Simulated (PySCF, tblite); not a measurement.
# C6H9OPSe: geometry, infrared bands and NMR shifts

What infrared bands and NMR shifts should C6H9OPSe (`CO[C@H]1C=C[P@H](=[Se])C=C1`) show?

Programs: tblite 0.8.0 and PySCF 2.14.0, with density-fitted response routines of our own. Each step states its level of theory. These are calculated values for one molecule in the gas phase, unless marked as measured. Atoms count from 0, in the outputs and in this text.

**1. The starting structure**

18 atoms, charge 0, multiplicity 1; geometry from: force field or distance geometry start.

Bonds of the start (Å): C0–O1 1.37, O1–C2 1.39, C2–C3 1.47, C3–C4 1.33, C4–P5 1.82, P5–Se6 2.12, P5–C7 1.80, C7–C8 1.34, C8–C2 1.46, C0–H9 1.13, C0–H10 1.12, C0–H11 1.09, C2–H12 1.13, C3–H13 1.11, C4–H14 1.08, P5–H15 1.39, C7–H16 1.08, C8–H17 1.10.

**2. Optimising the geometry with GFN2-xTB**

The job: settings as JSON, then the geometry in Å.

```
{"job": {"kind": "relax", "xc": "GFN2-xTB", "basis": "xTB"}, "charge": 0, "multiplicity": 1}
C     -2.656400     0.845900    -0.339700
O     -1.909300    -0.258900    -0.032600
C     -0.551000    -0.129300    -0.274800
C      0.228900    -0.093300     0.973400
C      1.557300    -0.081500     1.029100
P      2.369600    -0.084300    -0.601600
Se     2.486200     1.835700    -1.492400
C      1.287300    -1.131700    -1.585200
C     -0.012800    -1.023000    -1.301500
H     -3.729300     0.597500    -0.078200
H     -2.688500     1.010600    -1.449600
H     -2.405500     1.755600     0.205400
H     -0.452700     0.918800    -0.688700
H     -0.319500    -0.100600     1.934600
H      2.129100    -0.052800     1.944200
H      3.675600    -0.542000    -0.536300
H      1.667900    -1.799100    -2.347200
H     -0.685700    -1.661400    -1.900100
```

Run with:

```
$ OMP_NUM_THREADS=1 python probes_run.py task.json out
```

The driver reads the jobs from task.json and runs them one after another.

Log:

```text
step      E/eV     max force
  0    -738.66685    2.623
  1    -738.90097    0.783
  2    -738.94538    0.526
  3    -738.98747    0.581
  4    -739.01521    0.465
  5    -739.03551    0.293
  6    -739.04713    0.209
  7    -739.05443    0.233
  8    -739.06157    0.206
  9    -739.06832    0.235
 10    -739.07252    0.140
 11    -739.07437    0.101
 12    -739.07549    0.075
 13    -739.07659    0.080
 14    -739.07750    0.071
 15    -739.07809    0.053
 16    -739.07852    0.045
 17    -739.07902    0.065
 18    -739.07964    0.097
 19    -739.08024    0.088
 20    -739.08068    0.048
 21    -739.08102    0.068
 22    -739.08136    0.074
 23    -739.08167    0.051
 24    -739.08188    0.026
 25    -739.08200    0.021
 26    -739.08210    0.033
 27    -739.08220    0.037
 28    -739.08230    0.026
 29    -739.08238    0.023
 30    -739.08244    0.021
 31    -739.08250    0.023
 32    -739.08256    0.024
 33    -739.08262    0.020
 34    -739.08269    0.025
 35    -739.08277    0.033
 36    -739.08285    0.028
 37    -739.08294    0.024
 38    -739.08306    0.029
 39    -739.08322    0.034
 40    -739.08341    0.041
 41    -739.08359    0.030
 42    -739.08373    0.034
 43    -739.08387    0.033
 44    -739.08403    0.035
 45    -739.08419    0.034
 46    -739.08432    0.033
 47    -739.08443    0.028
 48    -739.08454    0.025
 49    -739.08463    0.024
 50    -739.08472    0.020
 51    -739.08480    0.022
 52    -739.08488    0.021
 53    -739.08495    0.019
 54    -739.08500    0.015
 55    -739.08503    0.013
 56    -739.08506    0.017
 57    -739.08510    0.021
 58    -739.08514    0.019
 59    -739.08519    0.021
 60    -739.08524    0.017
 61    -739.08528    0.019
 62    -739.08533    0.017
 63    -739.08537    0.017
 64    -739.08542    0.022
 65    -739.08547    0.023
 66    -739.08554    0.023
 67    -739.08561    0.020
 68    -739.08567    0.019
 69    -739.08572    0.017
 70    -739.08577    0.020
 71    -739.08581    0.021
 72    -739.08588    0.024
 73    -739.08600    0.032
 74    -739.08619    0.042
 75    -739.08650    0.056
 76    -739.08691    0.053
 77    -739.08744    0.070
 78    -739.08799    0.103
 79    -739.08819    0.143
 80    -739.08970    0.094
 81    -739.09111    0.124
 82    -739.09277    0.095
 83    -739.09359    0.244
 84    -739.09601    0.124
 85    -739.09774    0.086
 86    -739.10047    0.163
 87    -739.10232    0.144
 88    -739.10364    0.090
 89    -739.10577    0.104
 90    -739.10687    0.086
 91    -739.10855    0.060
 92    -739.10916    0.062
 93    -739.10988    0.063
 94    -739.11062    0.055
 95    -739.11137    0.060
 96    -739.11184    0.050
 97    -739.11210    0.042
 98    -739.11227    0.031
 99    -739.11240    0.021
100    -739.11251    0.018
101    -739.11261    0.020
102    -739.11277    0.029
103    -739.11299    0.043
104    -739.11325    0.049
105    -739.11353    0.045
106    -739.11384    0.037
107    -739.11420    0.039
108    -739.11459    0.034
109    -739.11489    0.041
110    -739.11512    0.043
111    -739.11537    0.063
112    -739.11571    0.047
113    -739.11633    0.055
114    -739.11717    0.063
115    -739.11822    0.101
116    -739.11926    0.120
117    -739.12000    0.115
118    -739.12086    0.066
119    -739.12142    0.035
120    -739.12169    0.037
121    -739.12201    0.045
122    -739.12231    0.030
123    -739.12253    0.033
124    -739.12266    0.025
125    -739.12275    0.022
126    -739.12281    0.028
127    -739.12288    0.025
128    -739.12295    0.019
129    -739.12300    0.017
130    -739.12302    0.013
131    -739.12305    0.011
132    -739.12307    0.012
133    -739.12310    0.013
134    -739.12313    0.014
135    -739.12317    0.012
136    -739.12319    0.010
137    -739.12321    0.010
```

The steps of the relaxation: (not every step is listed)

```tsv
step	energy from step 0 (eV)	largest force (eV/Å)
0	0.0000	2.6231
1	-0.2341	0.7827
2	-0.2785	0.5255
3	-0.3206	0.5813
4	-0.3484	0.4649
5	-0.3687	0.2931
6	-0.3803	0.2092
7	-0.3876	0.2334
8	-0.3947	0.2061
20	-0.4138	0.0478
32	-0.4157	0.0240
44	-0.4172	0.0354
56	-0.4182	0.0170
68	-0.4188	0.0193
80	-0.4229	0.0944
92	-0.4423	0.0615
104	-0.4464	0.0491
116	-0.4524	0.1197
128	-0.4561	0.0186
132	-0.4562	0.0122
133	-0.4563	0.0127
134	-0.4563	0.0145
135	-0.4563	0.0122
136	-0.4563	0.0102
137	-0.4564	0.0102
```

Distances of close pairs at the start and the end, largest changes first:

```tsv
bond	before (Å)	after (Å)	change (Å)
C0–H9	1.132	1.088	-0.044
C2–C8	1.464	1.504	+0.041
C0–O1	1.369	1.406	+0.038
C2–C3	1.472	1.509	+0.037
P5–Se6	2.120	2.088	-0.032
C3–H13	1.107	1.081	-0.026
C0–H10	1.123	1.097	-0.026
C8–H17	1.104	1.080	-0.024
```

The next job starts from the end point, and lists it.

**3. Harmonic vibrations with GFN2-xTB**

The job: settings as JSON, then the geometry in Å.

```
{"job": {"kind": "ir", "xc": "GFN2-xTB", "basis": "xTB"}, "charge": 0, "multiplicity": 1}
C     -2.707927     0.821355    -0.127342
O     -1.931201    -0.311475    -0.429843
C     -0.551083    -0.059157    -0.532266
C      0.132243     0.037021     0.809783
C      1.454831     0.042912     0.916171
P      2.387099    -0.023105    -0.624626
Se     2.648587     1.812275    -1.584983
C      1.391209    -1.227066    -1.523009
C      0.074587    -1.116311    -1.400766
H     -3.740937     0.480986    -0.100189
H     -2.596580     1.592438    -0.899619
H     -2.443921     1.256610     0.842992
H     -0.381252     0.910341    -1.047508
H     -0.520084     0.081654     1.670392
H      1.977701     0.135007     1.856793
H      3.554324    -0.714572    -0.292769
H      1.869708    -1.951642    -2.164655
H     -0.626064    -1.760951    -1.909734
```

Log:

```text
mode    cm-1     km/mol
  1      37.3      3.65
  2      96.6      6.72
  3     126.3      0.14
  4     131.7      0.93
  5     171.4      0.66
  6     252.0      1.68
  7     314.9      8.86
  8     353.3     10.35
  9     372.2      1.01
 10     422.5      4.57
 11     472.3      3.67
 12     489.3      5.08
 13     527.2     18.37
 14     659.6     51.05
 15     673.3      9.98
 16     717.2     13.60
 17     723.9      6.24
 18     749.6      8.99
 19     833.3     29.80
 20     840.1    324.18
 21     876.9      1.02
 22     883.8     34.69
 23     936.0     27.19
 24    1014.0     23.57
 25    1027.9      7.72
 26    1102.3     28.81
 27    1124.3     73.14
 28    1133.0      4.42
 29    1148.1      7.23
 30    1165.7     22.23
 31    1202.8     10.36
 32    1242.9      4.15
 33    1255.0      3.63
 34    1292.2     21.22
 35    1408.5      0.17
 36    1468.8      7.55
 37    1487.1      5.69
 38    1623.9      7.57
 39    1658.0     11.93
 40    2214.6    227.47
 41    2730.2     15.57
 42    2907.0     41.90
 43    2930.4     38.75
 44    3033.5     18.65
 45    3054.2      2.34
 46    3061.2      1.37
 47    3073.5     14.94
 48    3088.6      6.45
```

Which atoms move in the most intense modes:

```tsv
cm⁻¹	km/mol	atoms
660	51.0	P5 19 %, C8 13 %, O1 10 %
833	29.8	H15 44 %, P5 21 %, C4 13 %, C7 12 %
840	324.2	H15 50 %, P5 11 %, H16 10 %
884	34.7	H17 31 %, H13 15 %, H16 14 %, C8 12 %
1124	73.1	O1 25 %, C0 19 %, H16 11 %
2215	227.5	H15 97 %
2907	41.9	H10 68 %, H11 24 %
2930	38.8	H11 70 %, H10 26 %
```

**4. Shielding tensors: PBE0/pcSseg-1**

Settings changed since step 3:

```diff
@@ -1,2 +1,2 @@
-{"job": {"kind": "ir", "xc": "GFN2-xTB", "basis": "xTB"}, "charge": 0, "multiplicity": 1}
+{"job": {"kind": "nmr", "xc": "PBE0", "basis": "pcSseg-1"}, "charge": 0, "multiplicity": 1}
 C     -2.707927     0.821355    -0.127342
```

Level: GIAO PBE0/pcSseg-1 NMR shielding, non-relativistic, gas phase.

Log:

```text
coarse grid: 72256 points
cycle   1  E = -3050.9602671002  dE =  5.310e-01  |g| = 8.660e-01  |ddm| = 4.242e+00
cycle   2  E = -3050.8985920992  dE =  6.168e-02  |g| = 8.750e-01  |ddm| = 1.992e+00
cycle   3  E = -3051.0426626401  dE = -1.441e-01  |g| = 2.757e-01  |ddm| = 1.481e+00
cycle   4  E = -3051.0559634349  dE = -1.330e-02  |g| = 6.148e-02  |ddm| = 3.662e-01
cycle   5  E = -3051.0565349394  dE = -5.715e-04  |g| = 3.001e-02  |ddm| = 1.053e-01
cycle   6  E = -3051.0567709705  dE = -2.360e-04  |g| = 7.146e-03  |ddm| = 4.358e-02
cycle   7  E = -3051.0567842682  dE = -1.330e-05  |g| = 1.746e-03  |ddm| = 1.014e-02
cycle   8  E = -3051.0567851080  dE = -8.398e-07  |g| = 5.661e-04  |ddm| = 3.390e-03
final grid: 151808 points
cycle   9  E = -3051.0568322758  dE =  4.144e-08  |g| = 8.985e-04  |ddm| = 4.091e-03
cycle  10  E = -3051.0568319705  dE =  3.053e-07  |g| = 1.426e-03  |ddm| = 3.852e-03
cycle  11  E = -3051.0568324780  dE = -5.075e-07  |g| = 7.773e-05  |ddm| = 2.412e-03
cycle  12  E = -3051.0568324794  dE = -1.377e-09  |g| = 2.084e-05  |ddm| = 9.949e-05
cycle  13  E = -3051.0568324795  dE = -1.210e-10  |g| = 6.118e-06  |ddm| = 3.337e-05
converged SCF energy = -3051.0568324795

GIAO shielding tensors (ppm)
atom      isotropic    diamagn.    paramagn.     s11        s22        s33       span
  0 C      126.877     244.542    -117.665     92.532    106.063    182.036     89.505
  1 O      305.072     396.861     -91.789    259.501    301.441    354.276     94.775
  2 C      105.579     248.893    -143.314     88.634     97.250    130.853     42.219
  3 C       24.325     255.925    -231.600    -91.485     17.792    146.668    238.153
  4 C       54.949     264.413    -209.464    -47.570     51.993    160.423    207.993
  5 P      349.535     963.775    -614.240    249.747    299.972    498.885    249.138
  6 Se    2336.604    2998.789    -662.186   1921.091   2512.585   2576.134    655.043
  7 C       56.960     265.091    -208.131    -43.100     53.124    160.857    203.956
  8 C       22.524     251.957    -229.433    -89.245     16.877    139.940    229.185
  9 H       27.769      27.837      -0.068     23.718     25.211     34.377     10.659
 10 H       28.226      28.700      -0.474     24.817     25.990     33.872      9.055
 11 H       28.033      30.237      -2.204     24.000     26.260     33.840      9.840
 12 H       26.740      31.436      -4.696     20.295     27.129     32.794     12.499
 13 H       24.125      33.094      -8.969     21.156     23.391     27.827      6.671
 14 H       25.061      31.486      -6.425     23.120     25.599     26.463      3.343
 15 H       23.987      26.669      -2.682     19.111     20.024     32.828     13.717
 16 H       25.177      29.709      -4.532     23.126     25.511     26.894      3.767
 17 H       24.237      31.292      -7.055     21.650     23.469     27.592      5.942
```

It took 68 s on 1 thread of Arm Neoverse V1, shared host; peak memory 1 GiB.

Shifts follow as δ = σ(reference) − σ, with reference shieldings (ppm) from runs at the same level and on the same kind of geometry: 1H TMS 31.72, 13C TMS 186.9, 17O H2O 336.1, 31P H3PO4 318.4, 77Se Me2Se 1758. The references are single molecules in the gas phase, so shifts against H2O, NH3, PH3, H3PO4 or CFCl3 are not on the usual liquid scales and can be off by tens of ppm. Atoms listed in one row are averaged.

```tsv
atoms	environment	σ (ppm)	δ (ppm)
C3, C8	alkene CH	23.4	163.5
C4, C7	alkene CH	56.0	131.0
C2	allylic sp3 CH bonded to O	105.6	81.3
C0	methyl carbon bonded to O	126.9	60.0
H15	hydrogen on a phosphorus bonded to 2 C, Se, in a 6-membered ring	23.99	7.73
H13, H17	hydrogen on an alkene CH	24.18	7.54
H14, H16	hydrogen on an alkene CH	25.12	6.60
H12	hydrogen on an allylic sp3 CH bonded to O	26.74	4.98
H9, H10, H11	hydrogen on a methyl carbon bonded to O	28.01	3.71
O1	ether oxygen	305.1	31.0
P5	phosphorus bonded to 2 C, Se, H, in a 6-membered ring	349.5	-31.2
Se6	selenium bonded to P	2337	-578
```

Charges from the same density, by scheme (e):

```tsv
atoms	Mulliken	IAO	Hirshfeld	ESP fit
C0	-0.02	-0.20	-0.04	-0.22
O1	-0.53	-0.39	-0.14	-0.50
C2	0.03	0.06	0.04	1.16
C3, C8	-0.03	-0.11	-0.03	-0.59
C4, C7	-0.33	-0.41	-0.10	0.00
P5	0.53	0.89	0.29	-0.27
Se6	-0.39	-0.55	-0.32	-0.25
```

Mayer bond orders: C0–O1 0.93, O1–C2 0.88, C2–C3 1.01, C3–C4 1.86, C4–P5 0.90, P5–Se6 1.59, P5–C7 0.90, C7–C8 1.86, C8–C2 1.02.

Ring of atoms C2, C3, C4, P5, C7, C8: NICS(0) -2.0, NICS(1) -3.8, NICS(1)zz -2.6 ppm (means of both faces; NICS(1) differs between them: -4.8 and -2.7).

Orbitals, density, ELF and potential are computed afterwards from the orbital file.

Frontier orbitals at PBE0/pcSseg-1, with the share of their density that lies nearest to each atom:

```tsv
orbital	energy (eV)	lies on
HOMO	-6.02	Se6 81 %
LUMO	-1.44	C3, C8 about 16 % each; Se6 13 %; C4, C7 about 11 % each
```

ELF in a plane through or near 9 of the atoms.

Ten even steps from ' ' (0.00) to '@' (1.00):
```
                                                        
                                                        
                                                        
                  ==**--                                
                --%%@@##::                              
                ::%%@@%%==::::====    ::==..            
                  ++##++******%%**  ..@@@@%%            
        **@@%%==::##----##**--##==  **@@@@@@..          
      ==@@@@@@@@==**%%++**==****..  ==@@%%++::..        
      ==@@@@@@@@--::++::..**@@##--::====++%%@@%%--      
      ..##@@%%++++%%**....++....%%**%%****@@@@@@%%      
          ......**%%++++==%%##==##==##==++@@@@@@##      
              --##--**%%--==**::--%%%%--  --%%##..      
            ++@@@@@@++##++**%%::  ==++..                
            ##@@@@@@==::++@@@@**                        
            ::%%@@##    ::%%@@##                        
              ..::..      ::==..                        
                                                        
                                                        
                                                        
```
The map spans 12.7 Å across and 10.0 Å up, centred on the molecule. Atoms in the plane (x, y in Å): O1 (1.8, -0.6), C2 (0.5, -0.3), C3 (0.0, 1.0), C4 (-1.2, 1.4), C7 (-1.8, -1.3), C8 (-0.4, -1.4), H9 (3.8, -0.3), H15 (-3.6, 0.5), H16 (-2.5, -2.1).

On the surface of density 0.002 e/bohr³ the electrostatic potential runs from -1.32 V near Se6 to 1.24 V near H14.

**5. What came out**

```
                                                               quantity                             value
                              strongest single infrared mode (GFN2-xTB)              840 cm⁻¹, 324 km/mol
                                           zero-point energy (GFN2-xTB)                     83.1 kcal/mol
13C shifts against TMS (PBE0/pcSseg-1, means over atoms taken as alike)      163.5, 131.0, 81.3, 60.0 ppm
 1H shifts against TMS (PBE0/pcSseg-1, means over atoms taken as alike)  7.73, 7.54, 6.60, 4.98, 3.71 ppm
                                 17O shifts against H2O (PBE0/pcSseg-1)                          31.0 ppm
                               31P shifts against H3PO4 (PBE0/pcSseg-1)                         -31.2 ppm
                              77Se shifts against Me2Se (PBE0/pcSseg-1)                          -578 ppm
                                  surface potential, least and greatest                -1.32 V and 1.24 V
```

What this shows: The optimisation took 137 steps and gained 0.456 eV; among the close pairs (by a distance rule), C0–H9 changed most, from 1.132 to 1.088 Å. All 48 modes are real, so the xTB geometry is a minimum. The strongest single mode, at 840 cm⁻¹, has its largest shares on H15, P5 and H16 (the list is cut at 3 atoms). GFN2-xTB is a fitted tight-binding method: band positions and strengths are rough. Its intensities can rank the bands wrongly. At PBE0/pcSseg-1: The widest tensor belongs to Se6: span 655 ppm, with a paramagnetic part of -662 ppm. By nearest atom (PBE0/pcSseg-1), the HOMO sits on Se6 81 % and the LUMO on C3, C8 about 16 % each; Se6 13 %. Spin-orbit coupling is left out, which matters for shieldings and couplings at and beside the heavy atoms.
